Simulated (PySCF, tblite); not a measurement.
# GaH₅HfO₆, a small molecule taken as a stand-in for a surface group (gallium hydroxide): NMR shifts, core binding energies and electronic excitations

Wanted: the NMR shifts, core binding energies and electronic excitations for `[OH][Ga]([OH])[O][Hf]([OH])([OH])[OH]`.

Programs: tblite 0.8.0 and PySCF 2.14.0. All values are calculated, for the isolated system unless a continuum is named. Atoms count from 0, parts from 1.

## 1. The system as given

13 atoms, charge 0, multiplicity 1; geometry: distance geometry start.

## 2. Relaxing the cluster with GFN2-xTB

The job: settings as JSON, then the geometry in Å.

```
{"job": {"kind": "relax", "xc": "GFN2-xTB", "basis": "xTB"}, "charge": 0, "multiplicity": 1}
O     -0.219982    -1.203630     2.197622
Ga    -1.866349    -0.792426     1.409299
O     -3.261118    -0.423269     2.579438
O     -1.803332     0.275955    -0.145549
Hf    -0.369884     1.730562    -0.518515
O     -0.027825     1.910227    -2.524894
O      1.418459     1.227445     0.448609
O     -1.055594     3.549747     0.241132
H      0.474144    -0.560179     2.419481
H     -3.395421     0.381509     3.068371
H      0.802106     2.037105    -2.962281
H      1.676931     0.317725     0.688421
H     -1.158886     3.759688     1.179648
```

Method: GFN2-xTB geometry optimisation, gas phase.

Started as:

```
OMP_NUM_THREADS=1 python cluster_run.py task.json out
```

The driver reads the jobs from task.json and runs them one after another.

The program printed:

```text
step      E/eV     max force
  0    -811.23513    2.270
  1    -811.43079    2.052
  2    -811.96743    2.062
  3    -812.23876    2.145
  4    -812.40666    1.260
  5    -812.47058    0.618
  6    -812.48626    0.402
  7    -812.52317    0.575
  8    -812.54109    0.687
  9    -812.60894    0.616
 10    -812.64099    0.515
 11    -812.67722    0.451
 12    -812.70983    0.689
 13    -812.74330    0.758
 14    -812.76993    0.572
 15    -812.79856    0.516
 16    -812.82158    0.783
 17    -812.82177    1.272
 18    -812.88654    0.741
 19    -812.93065    0.409
 20    -812.96512    0.854
 21    -812.97981    0.567
 22    -813.00121    0.498
 23    -813.04041    0.630
 24    -813.08085    0.616
 25    -813.13640    1.167
 26    -813.17720    0.743
 27    -813.19670    0.399
 28    -813.20306    0.191
 29    -813.20816    0.192
 30    -813.21422    0.309
 31    -813.22959    0.475
 32    -813.25272    0.484
 33    -813.27220    0.447
 34    -813.28315    0.304
 35    -813.29212    0.883
 36    -813.31057    0.420
 37    -813.34055    0.372
 38    -813.37868    0.756
 39    -813.40839    0.797
 40    -813.43614    0.521
 41    -813.45572    0.306
 42    -813.47139    0.461
 43    -813.49065    0.740
 44    -813.51918    0.774
 45    -813.55785    0.364
 46    -813.56468    0.582
 47    -813.57193    0.362
 48    -813.57766    0.223
 49    -813.58569    0.259
 50    -813.59958    0.266
 51    -813.60596    0.349
 52    -813.61789    0.364
 53    -813.62752    0.387
 54    -813.63933    0.282
 55    -813.64606    0.574
 56    -813.65344    0.421
 57    -813.66105    0.211
 58    -813.66623    0.235
 59    -813.66969    0.198
 60    -813.67299    0.182
 61    -813.67772    0.116
 62    -813.68022    0.117
 63    -813.68256    0.118
 64    -813.68483    0.146
 65    -813.68703    0.173
 66    -813.68909    0.145
 67    -813.69138    0.161
 68    -813.69586    0.225
 69    -813.70136    0.286
 70    -813.70569    0.206
 71    -813.70888    0.213
 72    -813.70975    0.223
 73    -813.71128    0.196
 74    -813.71212    0.121
 75    -813.71352    0.128
 76    -813.71636    0.133
 77    -813.71740    0.145
 78    -813.71912    0.169
 79    -813.72114    0.171
 80    -813.72321    0.169
 81    -813.72572    0.142
 82    -813.72811    0.138
 83    -813.72884    0.279
 84    -813.73124    0.147
 85    -813.73262    0.126
 86    -813.73723    0.148
 87    -813.73840    0.066
 88    -813.73936    0.140
 89    -813.73975    0.063
 90    -813.74015    0.083
 91    -813.74104    0.095
 92    -813.74224    0.094
 93    -813.74349    0.146
 94    -813.74513    0.139
 95    -813.74665    0.151
 96    -813.74808    0.176
 97    -813.74961    0.155
 98    -813.75141    0.190
 99    -813.75341    0.174
100    -813.75510    0.289
101    -813.75801    0.107
102    -813.76145    0.110
103    -813.76462    0.180
104    -813.76744    0.187
105    -813.76748    0.511
106    -813.77415    0.328
107    -813.77776    0.229
108    -813.77874    0.530
109    -813.78576    0.187
110    -813.79214    0.167
111    -813.80601    0.184
112    -813.81717    0.321
113    -813.82830    0.515
114    -813.83381    0.561
115    -813.84021    0.431
116    -813.84527    0.356
117    -813.85207    0.267
118    -813.85719    0.211
119    -813.86176    0.323
120    -813.86930    0.279
121    -813.87901    0.331
122    -813.89408    0.289
123    -813.90560    0.624
124    -813.92501    0.914
125    -813.95928    0.833
126    -813.98720    1.081
127    -814.04777    0.674
128    -814.09842    0.579
129    -814.11500    0.670
130    -814.12863    0.644
131    -814.15195    0.729
132    -814.16843    0.451
133    -814.18403    0.335
134    -814.20403    0.373
135    -814.21535    0.363
136    -814.22166    0.471
137    -814.23074    0.273
138    -814.23783    0.274
139    -814.24175    0.175
140    -814.24424    0.218
141    -814.24722    0.130
142    -814.25228    0.146
143    -814.25744    0.124
144    -814.26117    0.162
145    -814.26610    0.144
146    -814.26904    0.149
147    -814.27073    0.124
148    -814.27209    0.118
149    -814.27384    0.160
150    -814.27574    0.124
151    -814.27676    0.140
152    -814.27788    0.072
153    -814.27918    0.073
154    -814.28094    0.108
155    -814.28241    0.120
156    -814.28345    0.104
157    -814.28417    0.097
158    -814.28477    0.085
159    -814.28541    0.079
160    -814.28604    0.078
161    -814.28653    0.068
162    -814.28706    0.054
163    -814.28759    0.046
164    -814.28804    0.056
165    -814.28836    0.039
166    -814.28863    0.054
167    -814.28898    0.048
168    -814.28955    0.070
169    -814.29053    0.106
170    -814.29177    0.122
171    -814.29311    0.121
172    -814.29509    0.155
173    -814.29792    0.238
174    -814.30187    0.207
175    -814.30472    0.461
176    -814.30867    0.273
177    -814.31221    0.429
178    -814.31683    0.213
179    -814.32029    0.196
180    -814.32611    0.190
181    -814.32775    0.440
182    -814.33122    0.325
183    -814.33627    0.209
184    -814.33993    0.241
185    -814.34457    0.350
186    -814.34933    0.178
187    -814.35087    0.454
188    -814.35412    0.203
189    -814.35738    0.141
190    -814.36602    0.162
191    -814.37256    0.260
192    -814.37757    0.301
193    -814.37673    0.468
194    -814.38215    0.158
195    -814.38339    0.137
196    -814.38529    0.110
197    -814.38631    0.095
198    -814.38691    0.081
199    -814.38712    0.130
200    -814.38750    0.060
201    -814.38750    0.060
202    -814.38785    0.542
203    -814.39065    0.087
204    -814.39188    0.032
205    -814.38090    0.876
206    -814.39259    0.019
207    -814.39307    0.078
208    -814.39327    0.340
209    -814.39430    0.100
210    -814.39471    0.058
211    -814.39513    0.208
212    -814.39572    0.093
213    -814.39620    0.040
214    -814.39679    0.110
215    -814.39700    0.069
216    -814.39710    0.067
217    -814.39679    0.135
218    -814.39717    0.049
219    -814.39704    0.057
220    -814.39724    0.004
```

The steps of the relaxation:

```
step  energy from step 0 (eV)  largest force (eV/Å)
   0                   0.0000                2.2705
   9                  -1.3738                0.6152
  18                  -1.6514                0.7410
  27                  -1.9616                0.3984
  36                  -2.0754                0.4194
  45                  -2.3227                0.3639
  54                  -2.4042                0.2825
  63                  -2.4474                0.1177
  72                  -2.4746                0.2234
  81                  -2.4906                0.1421
  90                  -2.5050                0.0830
  99                  -2.5183                0.1743
 108                  -2.5436                0.5307
 117                  -2.6169                0.2671
 126                  -2.7521                1.0816
 135                  -2.9802                0.3631
 144                  -3.0260                0.1624
 153                  -3.0440                0.0727
 162                  -3.0519                0.0538
 171                  -3.0580                0.1209
 180                  -3.0910                0.1900
 189                  -3.1223                0.1407
 198                  -3.1518                0.0808
 207                  -3.1579                0.0781
 216                  -3.1620                0.0664
 220                  -3.1621                0.0044
```

Close pairs (by a distance rule), those that changed most:

```
   bond  before (Å)  after (Å)  change (Å)
 Ga1–O6       3.974      1.945      -2.029
 O0–Hf4       4.001      2.074      -1.927
Ga1–Hf4       3.510      2.619      -0.891
Hf4–H12       2.761      2.353      -0.409
Hf4–H10       2.728      2.425      -0.303
 O0–Ga1       1.871      2.112      +0.241
 Hf4–O7       2.087      1.877      -0.210
 Hf4–O6       2.094      2.285      +0.190
```

Bonds that formed: O0–Hf4, Ga1–O6.

## 3. Optimising the geometry at PBE0-D3(BJ)/def2-SVP

The job: settings as JSON, then the geometry in Å.

```
{"job": {"xc": "PBE0", "basis": "def2-SVP", "d3": "d3bj", "grid": 2, "kind": "geom", "shake": 0.01}, "charge": 0, "multiplicity": 1}
O      0.743480    -1.467022     0.140587
Ga    -0.695063    -0.399280     1.304870
O     -1.115465    -0.882589     2.910591
O     -1.453798     0.042257    -0.256487
Hf     0.288761     0.200084    -1.056643
O      0.564651    -0.710126    -2.669106
O      0.664927     0.988152     1.069200
O      0.565162     1.937284    -1.743814
H      0.502810    -2.329509    -0.142796
H     -1.954095    -1.235072     3.161823
H      0.669015    -0.121716    -3.408601
H      1.115575     1.396379     1.823605
H      0.114251     2.563786    -1.125825
```

The program printed:

```text
step   0  E = -2426.20762103  max force = 0.064790
step   1  E = -2426.22730670  max force = 0.023067
step   2  E = -2426.23173745  max force = 0.009298
step   3  E = -2426.23484730  max force = 0.008011
step   4  E = -2426.23795613  max force = 0.008560
step   5  E = -2426.23954579  max force = 0.005395
step   6  E = -2426.24109494  max force = 0.004342
step   7  E = -2426.24200265  max force = 0.005437
step   8  E = -2426.24316428  max force = 0.005271
step   9  E = -2426.24423515  max force = 0.007199
step  10  E = -2426.24484885  max force = 0.007621
step  11  E = -2426.24525050  max force = 0.003505
step  12  E = -2426.24500690  max force = 0.010843
step  13  E = -2426.24544743  max force = 0.002047
step  14  E = -2426.24551806  max force = 0.002061
step  15  E = -2426.24556028  max force = 0.001654
step  16  E = -2426.24563551  max force = 0.001408
step  17  E = -2426.24565514  max force = 0.001177
step  18  E = -2426.24571351  max force = 0.000803
step  19  E = -2426.24573904  max force = 0.000914
step  20  E = -2426.24575817  max force = 0.000800
step  21  E = -2426.24578356  max force = 0.000896
step  22  E = -2426.24581518  max force = 0.000987
step  23  E = -2426.24585743  max force = 0.000986
step  24  E = -2426.24591640  max force = 0.000840
step  25  E = -2426.24598549  max force = 0.000585
step  26  E = -2426.24605638  max force = 0.000333
step  27  E = -2426.24609844  max force = 0.000843
step  28  E = -2426.24610564  max force = 0.000422
optimisation converged
```

Run time: 16 min. Hardware: 1 thread of Arm Neoverse V1, shared host; peak memory 1 GiB.

Step by step: (the energy doesn't fall at every step)

```
step  energy from step 0 (eV)  largest force component (eV/Å)
   0                   0.0000                          3.3316
   1                  -0.5357                          1.1862
   2                  -0.6562                          0.4781
   3                  -0.7409                          0.4119
   4                  -0.8255                          0.4402
   5                  -0.8687                          0.2774
   6                  -0.9109                          0.2233
   7                  -0.9356                          0.2796
   8                  -0.9672                          0.2710
   9                  -0.9963                          0.3702
  10                  -1.0130                          0.3919
  11                  -1.0240                          0.1802
  12                  -1.0173                          0.5576
  13                  -1.0293                          0.1053
  14                  -1.0312                          0.1060
  15                  -1.0324                          0.0851
  16                  -1.0344                          0.0724
  17                  -1.0350                          0.0605
  18                  -1.0365                          0.0413
  19                  -1.0372                          0.0470
  20                  -1.0378                          0.0411
  21                  -1.0385                          0.0461
  22                  -1.0393                          0.0508
  23                  -1.0405                          0.0507
  24                  -1.0421                          0.0432
  25                  -1.0440                          0.0301
  26                  -1.0459                          0.0171
  27                  -1.0470                          0.0433
  28                  -1.0472                          0.0217
```

Distances of close pairs at the start and the end, largest changes first:

```
   bond  before (Å)  after (Å)  change (Å)
Hf4–H10       2.404      2.888      +0.484
Hf4–H12       2.371      2.799      +0.428
 O0–Ga1       2.137      1.963      -0.173
 O0–Hf4       2.102      2.242      +0.139
 Hf4–O5       1.872      1.938      +0.066
 Hf4–O7       1.889      1.953      +0.064
 Ga1–O3       1.791      1.855      +0.064
Ga1–Hf4       2.628      2.687      +0.060
```

The end geometry stands in the next job.

```
                         at the end point                value
  point group (found at 0.08 Å tolerance)                   C1
rotational constants (GHz, main isotopes)  2.397, 0.616, 0.562
                        dipole moment (D)                 1.76
```

## 4. Shielding tensors: PBE0/def2-SVP+pcSseg-1

The job: settings as JSON, then the geometry in Å.

```
{"job": {"kind": "nmr", "xc": "PBE0", "basis": {"default": "pcSseg-1", "Hf": "def2-SVP"}}, "charge": 0, "multiplicity": 1}
O      0.744105    -1.278734     0.390703
Ga    -0.733024    -0.402309     1.341860
O     -1.393249    -1.062032     2.844343
O     -1.500898     0.103441    -0.269121
Hf     0.263827     0.392580    -1.023827
O      0.532743    -0.740069    -2.573684
O      0.458683     1.080004     1.159796
O      0.721220     2.196913    -1.613909
H      0.640124    -2.178075     0.058292
H     -2.354264    -1.125161     2.836423
H      0.703216    -1.210457    -3.385540
H      1.272234     1.072843     1.675041
H      0.655336     3.133766    -1.433141
```

Method: GIAO PBE0/pcSseg-1 Hf:def2-SVP NMR shielding, scalar relativity only through core potentials, gas phase.

The program printed:

```text
coarse grid: 59696 points
cycle   1  E = -2425.9454920061  dE = -1.228e+01  |g| = 2.005e+00  |ddm| = 8.121e+00
cycle   2  E = -2425.0523460008  dE =  8.931e-01  |g| = 3.001e+00  |ddm| = 3.080e+00
cycle   3  E = -2426.5473872591  dE = -1.495e+00  |g| = 4.629e-01  |ddm| = 2.089e+00
cycle   4  E = -2426.5824134189  dE = -3.503e-02  |g| = 2.044e-01  |ddm| = 4.130e-01
cycle   5  E = -2426.5891858622  dE = -6.772e-03  |g| = 6.622e-02  |ddm| = 1.494e-01
cycle   6  E = -2426.5900834295  dE = -8.976e-04  |g| = 1.338e-02  |ddm| = 5.535e-02
cycle   7  E = -2426.5901143371  dE = -3.091e-05  |g| = 5.379e-03  |ddm| = 1.171e-02
cycle   8  E = -2426.5901187553  dE = -4.418e-06  |g| = 1.351e-03  |ddm| = 3.657e-03
final grid: 122776 points
cycle   9  E = -2426.5902513330  dE =  5.238e-07  |g| = 2.347e-03  |ddm| = 3.120e-03
cycle  10  E = -2426.5902482631  dE =  3.070e-06  |g| = 4.682e-03  |ddm| = 4.499e-03
cycle  11  E = -2426.5902523559  dE = -4.093e-06  |g| = 5.167e-04  |ddm| = 2.939e-03
cycle  12  E = -2426.5902524027  dE = -4.685e-08  |g| = 7.728e-05  |ddm| = 3.467e-04
cycle  13  E = -2426.5902524039  dE = -1.136e-09  |g| = 2.121e-05  |ddm| = 6.831e-05
cycle  14  E = -2426.5902524039  dE = -7.913e-11  |g| = 4.539e-06  |ddm| = 1.391e-05
converged SCF energy = -2426.5902524039

GIAO shielding tensors (ppm)
atom      isotropic    diamagn.    paramagn.     s11        s22        s33       span
  0 O      262.854     396.333    -133.478    243.183    254.607    290.773     47.589
  1 Ga    1572.151    2643.319   -1071.169   1395.026   1456.896   1864.529    469.503
  2 O      337.134     390.758     -53.625    327.239    338.849    345.314     18.076
  3 O      -47.359     399.459    -446.819   -198.608   -177.645    234.175    432.783
  4 Hf         nan         nan         nan        nan        nan        nan        nan
  5 O      175.333     391.912    -216.579     65.151    142.255    318.594    253.444
  6 O      270.055     395.940    -125.886    238.434    271.079    300.651     62.218
  7 O      150.670     392.350    -241.680    -19.405    142.507    328.909    348.314
  8 H       29.615      32.146      -2.531     22.029     24.026     42.791     20.762
  9 H       30.422      30.470      -0.048     20.929     24.545     45.792     24.864
 10 H       28.888      31.101      -2.213     21.618     22.450     42.596     20.978
 11 H       29.886      32.028      -2.142     22.162     25.238     42.259     20.097
 12 H       27.603      31.160      -3.557     20.822     22.541     39.446     18.625
```

Run time: 47 s. Hardware: 1 thread of Arm Neoverse V1, shared host; peak memory 1.1 GiB.

Shifts follow as δ = σ(reference) − σ, with reference shieldings (ppm) from runs at the same level and on the same kind of geometry: $^{1}$H TMS 31.27, $^{17}$O H2O 334.6, $^{71}$Ga GaH4- 1710. The references are single molecules in the gas phase, so shifts against H2O, NH3, PH3, H3PO4 or CFCl3 are not on the usual liquid scales and can be off by tens of ppm. Shifts against hydride references such as AlH4− lie on their own scale.

```
atoms                             environment  σ (ppm)  δ (ppm)
  H12      hydrogen on an oxygen bonded to Hf    27.60     3.66
  H10      hydrogen on an oxygen bonded to Hf    28.89     2.38
   H8  hydrogen on an oxygen bonded to Ga, Hf    29.62     1.65
  H11  hydrogen on an oxygen bonded to Ga, Hf    29.89     1.38
   H9      hydrogen on an oxygen bonded to Ga    30.42     0.85
   O3                 oxygen bonded to Ga, Hf    -47.4    381.9
   O7                  oxygen bonded to Hf, H    150.7    183.9
   O5                  oxygen bonded to Hf, H    175.3    159.2
   O0              oxygen bonded to Ga, Hf, H    262.9     71.7
   O6              oxygen bonded to Ga, Hf, H    270.1     64.5
   O2                  oxygen bonded to Ga, H    337.1     -2.6
  Ga1                                             1572      138
```

Atoms past Kr carry core potentials, so their printed shieldings have no meaning and are left out of the table.

The run also stored atomic charges by several schemes (e):

```
atoms  Mulliken  ESP fit
   O0     -0.71    -0.87
  Ga1      1.27     1.17
   O2     -0.63    -0.75
   O3     -0.76    -0.88
  Hf4      1.47     1.99
   O5     -0.60    -1.04
   O6     -0.72    -0.92
   O7     -0.60    -0.96
```

Mayer bond orders: O0–Ga1 0.46, Ga1–O2 0.95, Ga1–O3 0.71, O3–Hf4 1.16, Hf4–O5 1.03, Hf4–O6 0.35, Hf4–O7 1.05, O0–Hf4 0.42, Ga1–O6 0.52.

With diffuse functions Mulliken charges and Mayer bond orders lose their meaning; the other schemes are steadier.

[end of part 1 of 2]
